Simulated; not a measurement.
# Al2InN3: the cost of one run

Program: an electronic-structure code. Level of theory: DFT PBE, scalar-relativistic, plane waves, PAW. These are calculated values, not measurements.

## Step 1: The starting structure

Symmetry: P-3m1, No. 164, trigonal system. Conventional cell: a = 3.027 Å, b = 3.027 Å, c = 7.518 Å, α = 90.00°, β = 90.00°, γ = 120.00°. Around Al (site symmetry 3m) lie 6 N at 2.07 to 2.10 Å. In (site symmetry -3m) is surrounded by 6 N at 2.29 Å. N (site symmetry 3m) is surrounded by 3 Al at 2.07 Å and 3 In at 2.29 Å. Around N (site symmetry -3m) lie 6 Al at 2.10 Å.

Structure file:

```xyz
6
Lattice="3.0274 0.0000 0.0000 -1.5137 2.6218 0.0000 0.0000 0.0000 7.5183" Properties=species:S:1:pos:R:3 pbc="T T T"
Al    0.0000    1.7479    1.1691
Al    1.5137    0.8739    6.3491
In    0.0000    0.0000    3.7591
N     0.0000    1.7479    5.2390
N     1.5137    0.8739    2.2792
N     0.0000    0.0000    0.0000
```

The cell was relaxed beforehand at this level, from a generated guess; it needn't be the stable form of this composition. At a tolerance of 0.02 Å it has space group P-3m1 (No. 164); it has 9.95 Å³/atom, an uncorrected energy of -0.55 eV/atom over the elements.

## Step 2: Electronic structure at the relaxed geometry

File input.yaml:

```yaml
crystal:
  lattice:
    - [3.0273767559, 0.0, 0.0]
    - [-1.5136883779, 2.6217851774, 0.0]
    - [0.0, 0.0, 7.5182525996]
  atoms:
    - { symbol: Al, position: [0.3333333333, 0.6666666667, 0.1555057789] }
    - { symbol: Al, position: [0.6666666667, 0.3333333333, 0.8444942211] }
    - { symbol: In, position: [0.0, 0.0, 0.5] }
    - { symbol: "N", position: [0.3333333333, 0.6666666667, 0.6968420451] }
    - { symbol: "N", position: [0.6666666667, 0.3333333333, 0.3031579549] }
    - { symbol: "N", position: [0.0, 0.0, 0.0] }
basis:
  ecutwfc: 420
kpoints:
  mp_grid: { grid: [12, 12, 4] }
  band_path:
    path:
      - [[0.0, 0.0, 0.0], [0.5, 0.0, 0.0], [0.33333333, 0.33333333, 0.0], [0.0, 0.0, 0.0], [0.0, 0.0, 0.5], [0.5, 0.0, 0.5], [0.33333333, 0.33333333, 0.5], [0.0, 0.0, 0.5]]
      - [[0.5, 0.0, 0.5], [0.5, 0.0, 0.0]]
      - [[0.33333333, 0.33333333, 0.5], [0.33333333, 0.33333333, 0.0]]
    npoints: 14
hamiltonian:
  xc: pbe
scf:
  occupations: { method: gaussian, width: 0.02 }
  n_extra_bands: 15
output:
  forces: true
  stress: true
  eigenvalues: true
  populations: true
  dos: { projected: true, de: 0.02, nscf_kmesh: { grid: [18, 18, 6] } }
  bader: true
  write_density: true
  write_potential: true
  elf: true
  volumetric_format: npy
```

Command:

```console
dft run input.yaml --threads 1 --pin off --max-ram 2560MiB --backend cpu --events-out ev --progress --plain --runs-dir out
```

What time and memory should one allow on 1 thread of Arm Neoverse V2, shared host?

About 60 s, with a peak of 0.46 GiB.
